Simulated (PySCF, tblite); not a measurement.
# C7H12BF: geometry, infrared bands and NMR shifts

Wanted: the infrared bands and NMR shifts of C7H12BF (`B[C@@H]1CCC=C[C@]1(C)F`), by calculation.

The runs use tblite 0.8.0 and PySCF 2.14.0, with density-fitted response routines of our own; the level of theory stands in each step. All values are computed, except where a source is named. Atoms count from 0, in the outputs and in this text.

**1. The starting structure**

21 atoms, charge 0, multiplicity 1; geometry from: force field or distance geometry start.

Bonds of the start (Å): B0–C1 1.57, C1–C2 1.52, C2–C3 1.49, C3–C4 1.49, C4–C5 1.32, C5–C6 1.50, C6–C7 1.50, C6–F8 1.41, C6–C1 1.51, B0–H9 1.19, B0–H10 1.19, C1–H11 1.10, C2–H12 1.12, C2–H13 1.11, C3–H14 1.09, C3–H15 1.13, C4–H16 1.09, C5–H17 1.09, C7–H18 1.11, C7–H19 1.11, C7–H20 1.12.

**2. Relaxing the molecule with GFN2-xTB**

Job settings and geometry (Å):

```
{"job": {"kind": "relax", "xc": "GFN2-xTB", "basis": "xTB"}, "charge": 0, "multiplicity": 1}
B     -0.811100     2.123400     0.164100
C     -0.455900     0.653400    -0.248500
C     -1.464500    -0.341400     0.311900
C     -1.277500    -1.638500    -0.400900
C      0.153200    -1.953000    -0.663500
C      1.142300    -1.126800    -0.358700
C      0.865300     0.183600     0.306100
C      1.992500     1.167100     0.235700
F      0.654700    -0.090500     1.668500
H     -0.849600     2.397100     1.325300
H     -1.648200     2.659800    -0.492200
H     -0.508200     0.590200    -1.343400
H     -2.507000     0.064800     0.275800
H     -1.196600    -0.499900     1.382300
H     -1.814400    -1.581600    -1.350800
H     -1.718400    -2.441000     0.254200
H      0.420300    -2.886600    -1.151600
H      2.158100    -1.438900    -0.597800
H      2.034600     1.700700    -0.734400
H      2.939900     0.592000     0.331400
H      1.881500     1.882900     1.086100
```

Run with:

```bash
$ OMP_NUM_THREADS=1 python probes_run.py task.json out
```

One launch serves the whole session: the jobs run in the order shown.

The program printed:

```text
step      E/eV     max force
  0    -735.38339    2.263
  1    -735.60537    1.628
  2    -735.72511    0.939
  3    -735.81823    0.591
  4    -735.88225    0.532
  5    -735.90223    0.403
  6    -735.91766    0.302
  7    -735.93101    0.273
  8    -735.94396    0.262
  9    -735.95608    0.221
 10    -735.96656    0.266
 11    -735.97459    0.239
 12    -735.98103    0.234
 13    -735.98680    0.176
 14    -735.99318    0.195
 15    -736.00054    0.196
 16    -736.00791    0.209
 17    -736.01426    0.214
 18    -736.01954    0.165
 19    -736.02396    0.179
 20    -736.02787    0.144
 21    -736.03161    0.149
 22    -736.03537    0.165
 23    -736.03959    0.189
 24    -736.04451    0.207
 25    -736.04996    0.198
 26    -736.05528    0.139
 27    -736.05963    0.143
 28    -736.06304    0.150
 29    -736.06658    0.143
 30    -736.07109    0.158
 31    -736.07607    0.186
 32    -736.08041    0.168
 33    -736.08363    0.104
 34    -736.08599    0.098
 35    -736.08822    0.108
 36    -736.09047    0.116
 37    -736.09252    0.102
 38    -736.09458    0.120
 39    -736.09697    0.132
 40    -736.09957    0.110
 41    -736.10186    0.096
 42    -736.10359    0.103
 43    -736.10499    0.108
 44    -736.10655    0.087
 45    -736.10834    0.082
 46    -736.11057    0.090
 47    -736.11192    0.099
 48    -736.11408    0.115
 49    -736.11585    0.085
 50    -736.11731    0.089
 51    -736.11837    0.098
 52    -736.11950    0.088
 53    -736.12079    0.118
 54    -736.12184    0.074
 55    -736.12270    0.058
 56    -736.12329    0.051
 57    -736.12385    0.051
 58    -736.12439    0.056
 59    -736.12505    0.056
 60    -736.12564    0.045
 61    -736.12624    0.050
 62    -736.12683    0.056
 63    -736.12745    0.059
 64    -736.12805    0.079
 65    -736.12855    0.081
 66    -736.12898    0.064
 67    -736.12936    0.036
 68    -736.12968    0.032
 69    -736.12995    0.034
 70    -736.13019    0.045
 71    -736.13042    0.040
 72    -736.13064    0.029
 73    -736.13081    0.028
 74    -736.13092    0.021
 75    -736.13101    0.021
 76    -736.13109    0.026
 77    -736.13119    0.024
 78    -736.13129    0.017
 79    -736.13136    0.017
 80    -736.13142    0.018
 81    -736.13148    0.018
 82    -736.13154    0.019
 83    -736.13163    0.018
 84    -736.13172    0.019
 85    -736.13182    0.021
 86    -736.13193    0.026
 87    -736.13208    0.029
 88    -736.13224    0.032
 89    -736.13241    0.024
 90    -736.13254    0.022
 91    -736.13267    0.023
 92    -736.13284    0.031
 93    -736.13308    0.039
 94    -736.13338    0.040
 95    -736.13367    0.046
 96    -736.13393    0.037
 97    -736.13413    0.040
 98    -736.13426    0.056
 99    -736.13449    0.040
100    -736.13476    0.027
101    -736.13501    0.030
102    -736.13533    0.045
103    -736.13566    0.047
104    -736.13613    0.055
105    -736.13647    0.059
106    -736.13679    0.032
107    -736.13701    0.073
108    -736.13735    0.043
109    -736.13770    0.034
110    -736.13800    0.034
111    -736.13837    0.043
112    -736.13878    0.049
113    -736.13913    0.064
114    -736.13935    0.058
115    -736.13953    0.031
116    -736.13972    0.025
117    -736.13991    0.029
118    -736.14012    0.034
119    -736.14036    0.039
120    -736.14068    0.045
121    -736.14097    0.059
122    -736.14140    0.034
123    -736.14162    0.028
124    -736.14185    0.030
125    -736.14198    0.027
126    -736.14209    0.020
127    -736.14214    0.022
128    -736.14218    0.017
129    -736.14221    0.010
```

Step by step: (not every step is listed)

```
step  energy from step 0 (eV)  largest force (eV/Å)
   0                   0.0000                2.2630
   1                  -0.2220                1.6282
   2                  -0.3417                0.9386
   3                  -0.4348                0.5907
   4                  -0.4989                0.5321
   5                  -0.5188                0.4029
   6                  -0.5343                0.3022
   7                  -0.5476                0.2734
   8                  -0.5606                0.2623
  19                  -0.6406                0.1791
  30                  -0.6877                0.1581
  41                  -0.7185                0.0963
  52                  -0.7361                0.0880
  63                  -0.7441                0.0591
  74                  -0.7475                0.0205
  85                  -0.7484                0.0210
  96                  -0.7505                0.0373
 107                  -0.7536                0.0735
 118                  -0.7567                0.0341
 124                  -0.7585                0.0296
 125                  -0.7586                0.0267
 126                  -0.7587                0.0201
 127                  -0.7588                0.0220
 128                  -0.7588                0.0175
 129                  -0.7588                0.0098
```

Close pairs (by a distance rule), those that changed most:

```
  bond  before (Å)  after (Å)  change (Å)
C3–H15       1.126      1.093      -0.033
 C2–C3       1.492      1.525      +0.033
C7–H20       1.117      1.086      -0.031
 C1–C6       1.508      1.539      +0.031
 C6–C7       1.498      1.527      +0.030
C2–H12       1.119      1.090      -0.029
 B0–H9       1.194      1.167      -0.027
C7–H19       1.112      1.088      -0.025
```

The next job starts from the end point, and lists it.

**3. Harmonic vibrations with GFN2-xTB**

Job settings and geometry (Å):

```
{"job": {"kind": "ir", "xc": "GFN2-xTB", "basis": "xTB"}, "charge": 0, "multiplicity": 1}
B     -0.971555     2.083006     0.662372
C     -0.527428     0.720791    -0.001944
C     -1.563144    -0.401614     0.181392
C     -1.233368    -1.598524    -0.703902
C      0.188014    -2.015425    -0.508556
C      1.110061    -1.218331     0.003687
C      0.863415     0.209183     0.413365
C      1.990963     1.089786    -0.121389
F      0.939357     0.253162     1.819543
H     -0.207833     2.805131     1.169207
H     -2.100914     2.381879     0.618419
H     -0.467328     0.921726    -1.082066
H     -2.561498    -0.028985    -0.049810
H     -1.551061    -0.714357     1.227300
H     -1.393084    -1.345410    -1.758474
H     -1.895065    -2.436206    -0.469914
H      0.446423    -3.021293    -0.810346
H      2.120977    -1.567201     0.161735
H      2.044120     1.002257    -1.203536
H      2.938228     0.769029     0.306427
H      1.821797     2.128338     0.146017
```

The program printed:

```text
mode    cm-1     km/mol
  1      58.4      0.24
  2     117.0      1.15
  3     170.5      0.96
  4     180.4      0.32
  5     227.7      3.17
  6     259.7      2.15
  7     271.3      0.65
  8     325.2      2.17
  9     379.5      0.72
 10     437.9      2.67
 11     465.0      2.05
 12     487.8      4.18
 13     535.7      3.96
 14     687.3     18.93
 15     712.3      0.82
 16     761.2      7.71
 17     790.0     35.60
 18     824.5      1.47
 19     865.1     92.67
 20     897.3     82.07
 21     923.2      0.75
 22     943.3     24.32
 23     954.4      8.17
 24     964.3     11.25
 25    1015.1     14.10
 26    1063.1     16.68
 27    1087.8     25.18
 28    1107.2     11.34
 29    1127.1      3.94
 30    1145.0     21.62
 31    1171.3      9.09
 32    1187.2     10.66
 33    1211.6     74.27
 34    1230.5     29.35
 35    1247.1      6.36
 36    1288.7     23.32
 37    1329.5      0.46
 38    1337.2      7.23
 39    1356.1      1.06
 40    1395.2     10.94
 41    1468.1      2.77
 42    1476.3      0.61
 43    1484.8      1.08
 44    1487.9      4.78
 45    1729.2     11.76
 46    2650.5     96.97
 47    2689.3    110.97
 48    2875.7     27.45
 49    2920.5     33.48
 50    2969.6     39.13
 51    2985.6     48.44
 52    2996.5     45.72
 53    3038.8     17.74
 54    3042.5     24.05
 55    3057.1     27.80
 56    3061.6     16.59
 57    3075.4     75.36
```

The strongest bands and the atoms that carry them (share of the mass-weighted mode):

```csv
cm⁻¹,km/mol,atoms
865,92.7,"B0 16 %, C1 12 %, H10 12 %"
897,82.1,"C6 22 %, H18 11 %, F8 11 %"
1212,74.3,"H10 28 %, H9 25 %, B0 15 %"
2650,97.0,"H10 71 %, H9 25 %"
2689,111.0,"H9 67 %, H10 22 %, B0 11 %"
2986,48.4,"H13 54 %, H12 36 %"
2996,45.7,"H12 56 %, H13 38 %"
3075,75.4,"H17 70 %, H16 21 %"
```

**4. NMR shieldings: PBE0/pcSseg-1**

Settings changed since step 3:

```diff
@@ -1,2 +1,2 @@
-{"job": {"kind": "ir", "xc": "GFN2-xTB", "basis": "xTB"}, "charge": 0, "multiplicity": 1}
+{"job": {"kind": "nmr", "xc": "PBE0", "basis": "pcSseg-1"}, "charge": 0, "multiplicity": 1}
 B     -0.971555     2.083006     0.662372
```

With the program's defaults for keys left out, this is: GIAO PBE0/pcSseg-1 NMR shielding, non-relativistic, gas phase.

The program printed:

```text
coarse grid: 17216 points
cycle   1  E = -397.9736642739  dE =  1.037e+00  |g| = 5.988e-01  |ddm| = 4.011e+00
cycle   2  E = -397.9459862285  dE =  2.768e-02  |g| = 7.701e-01  |ddm| = 1.119e+00
cycle   3  E = -398.0496639679  dE = -1.037e-01  |g| = 8.950e-02  |ddm| = 6.459e-01
cycle   4  E = -398.0509262374  dE = -1.262e-03  |g| = 3.599e-02  |ddm| = 9.346e-02
cycle   5  E = -398.0511872877  dE = -2.611e-04  |g| = 7.244e-03  |ddm| = 3.801e-02
cycle   6  E = -398.0511976303  dE = -1.034e-05  |g| = 3.056e-03  |ddm| = 9.597e-03
cycle   7  E = -398.0511997846  dE = -2.154e-06  |g| = 7.874e-04  |ddm| = 2.923e-03
final grid: 165736 points
cycle   8  E = -398.1128230688  dE = -6.757e-05  |g| = 1.030e-02  |ddm| = 4.415e-02
cycle   9  E = -398.1128069526  dE =  1.612e-05  |g| = 1.389e-02  |ddm| = 2.236e-02
cycle  10  E = -398.1128491314  dE = -4.218e-05  |g| = 1.527e-03  |ddm| = 1.233e-02
cycle  11  E = -398.1128495483  dE = -4.169e-07  |g| = 3.422e-04  |ddm| = 1.504e-03
cycle  12  E = -398.1128495678  dE = -1.953e-08  |g| = 1.063e-04  |ddm| = 4.011e-04
cycle  13  E = -398.1128495702  dE = -2.425e-09  |g| = 4.279e-05  |ddm| = 1.279e-04
cycle  14  E = -398.1128495706  dE = -4.070e-10  |g| = 1.148e-05  |ddm| = 4.095e-05
converged SCF energy = -398.1128495706

GIAO shielding tensors (ppm)
atom      isotropic    diamagn.    paramagn.     s11        s22        s33       span
  0 B        8.440     191.607    -183.167    -64.720    -33.623    123.664    188.384
  1 C      134.223     251.519    -117.297    109.046    131.191    162.430     53.383
  2 C      160.572     247.411     -86.839    147.714    162.110    171.893     24.179
  3 C      155.246     248.063     -92.817    145.197    156.838    163.703     18.506
  4 C       47.086     254.735    -207.649    -64.846     46.285    159.818    224.664
  5 C       47.237     253.963    -206.726    -66.166     63.386    144.493    210.659
  6 C       93.883     240.704    -146.821     62.690     74.230    144.728     82.038
  7 C      157.205     249.226     -92.020    138.746    148.895    183.976     45.230
  8 F      338.700     477.005    -138.305    287.708    337.531    390.863    103.155
  9 H       23.298      30.359      -7.061     14.565     26.490     28.838     14.273
 10 H       23.753      30.264      -6.511     15.721     26.852     28.686     12.965
 11 H       30.828      33.286      -2.458     25.250     32.140     35.092      9.842
 12 H       29.613      31.239      -1.626     24.501     27.262     37.076     12.575
 13 H       29.832      31.290      -1.458     25.843     28.499     35.155      9.312
 14 H       29.557      30.065      -0.508     26.202     27.204     35.264      9.062
 15 H       29.437      29.075       0.362     24.712     27.362     36.235     11.523
 16 H       25.390      29.982      -4.592     23.004     25.848     27.317      4.314
 17 H       25.631      31.780      -6.149     23.840     24.608     28.444      4.604
 18 H       30.838      30.653       0.185     26.837     29.128     36.550      9.712
 19 H       30.003      29.976       0.027     26.543     27.790     35.675      9.132
 20 H       29.360      30.846      -1.487     25.106     27.800     35.173     10.067
```

Run time: 79 s. Hardware: 1 thread of Arm Neoverse N1, shared host; peak memory 1.1 GiB.

Shifts follow as δ = σ(reference) − σ, with reference shieldings (ppm) from runs at the same level and on the same kind of geometry: 1H TMS 31.72, 13C TMS 186.9, 19F CFCl3 170.9, 11B BF3·OEt2 100.1. The references are single molecules in the gas phase, so shifts against H2O, NH3, PH3, H3PO4 or CFCl3 are not on the usual liquid scales and can be off by tens of ppm. Atoms listed in one row are averaged.

```
        atoms                                       environment  σ (ppm)  δ (ppm)  δ scaled to CDCl3
           C4                                         alkene CH     47.1    139.8              134.6
           C5                                         alkene CH     47.2    139.7              134.4
           C6  allylic fully substituted sp3 carbon bonded to F     93.9     93.0               88.9
           C1                                sp3 CH bonded to B    134.2     52.7               49.5
           C3                                   allylic sp3 CH2    155.2     31.7               29.0
           C7                                     methyl carbon    157.2     29.7               27.1
           C2                                 sp3 CH2 in a ring    160.6     26.4               23.8
      H9, H10                   hydrogen on a boron bonded to C    23.53     8.19                  –
          H16                          hydrogen on an alkene CH    25.39     6.33               6.07
          H17                          hydrogen on an alkene CH    25.63     6.09               5.84
          H15                    hydrogen on an allylic sp3 CH2    29.44     2.28               2.26
          H14                    hydrogen on an allylic sp3 CH2    29.56     2.16               2.14
          H12                  hydrogen on an sp3 CH2 in a ring    29.61     2.10               2.09
          H13                  hydrogen on an sp3 CH2 in a ring    29.83     1.88               1.88
H18, H19, H20                       hydrogen on a methyl carbon    30.07     1.65               1.66
          H11                 hydrogen on an sp3 CH bonded to B    30.83     0.89               0.94
           B0                            boron bonded to C, 2 H      8.4     91.6                  –
           F8                         fluorine on an sp3 carbon    338.7   -167.8                  –
```

The scaled column applies a straight-line fit of computed shieldings to shifts measured in CDCl3, and one for carbons that bear F (root-mean-square error 0.16 ppm for H, 1.9 ppm for C).

The run also stored atomic charges by several schemes (e):

| atoms | Mulliken | IAO | Hirshfeld | ESP fit |
| --- | --- | --- | --- | --- |
| B0 | 0.25 | 0.08 | 0.17 | 0.19 |
| C1 | -0.43 | -0.26 | -0.10 | 0.10 |
| C2 | -0.19 | -0.25 | -0.07 | -0.09 |
| C3 | -0.15 | -0.27 | -0.07 | -0.19 |
| C4 | -0.14 | -0.14 | -0.04 | -0.04 |
| C5 | -0.04 | -0.18 | -0.07 | -0.51 |
| C6 | 0.03 | 0.31 | 0.10 | 0.64 |
| C7 | -0.18 | -0.43 | -0.13 | -0.68 |
| F8 | -0.34 | -0.34 | -0.12 | -0.32 |

Mayer bond orders: B0–C1 0.95, C1–C2 1.01, C2–C3 1.06, C3–C4 1.04, C4–C5 1.92, C5–C6 0.99, C6–C7 1.03, C6–F8 0.83, C6–C1 0.95.

Ring of atoms C1, C2, C3, C4, C5, C6: NICS(0) -0.6, NICS(1) -2.4, NICS(1)zz 2.0 ppm (means of both faces).

**5. Outcome**

| quantity | value |
| --- | --- |
| strongest single infrared mode (GFN2-xTB) | 2689 cm⁻¹, 111 km/mol |
| zero-point energy (GFN2-xTB) | 108.0 kcal/mol |
| 13C shifts against TMS (PBE0/pcSseg-1) | 139.8, 139.7, 93.0, 52.7, 31.7, 29.7, 26.4 ppm |
| 1H shifts against TMS (PBE0/pcSseg-1, means over atoms taken as alike) | 8.19, 6.33, 6.09, 2.28, 2.16, 2.10, 1.88, 1.65, 0.89 ppm |
| 11B shifts against BF3·OEt2 (PBE0/pcSseg-1) | 91.6 ppm |
| 19F shifts against CFCl3 (PBE0/pcSseg-1) | -167.8 ppm |

What this shows: Over 129 steps the energy fell by 0.759 eV; of the close pairs, C3–H15 changed most, 1.126 to 1.093 Å. All 57 modes are real, so the xTB geometry is a minimum. The strongest single mode, at 2689 cm⁻¹, moves mainly H9. GFN2-xTB is a fitted tight-binding method: band positions and strengths are rough. Its intensities can rank the bands wrongly. At PBE0/pcSseg-1: The widest tensor belongs to C4: span 225 ppm, with a paramagnetic part of -208 ppm.
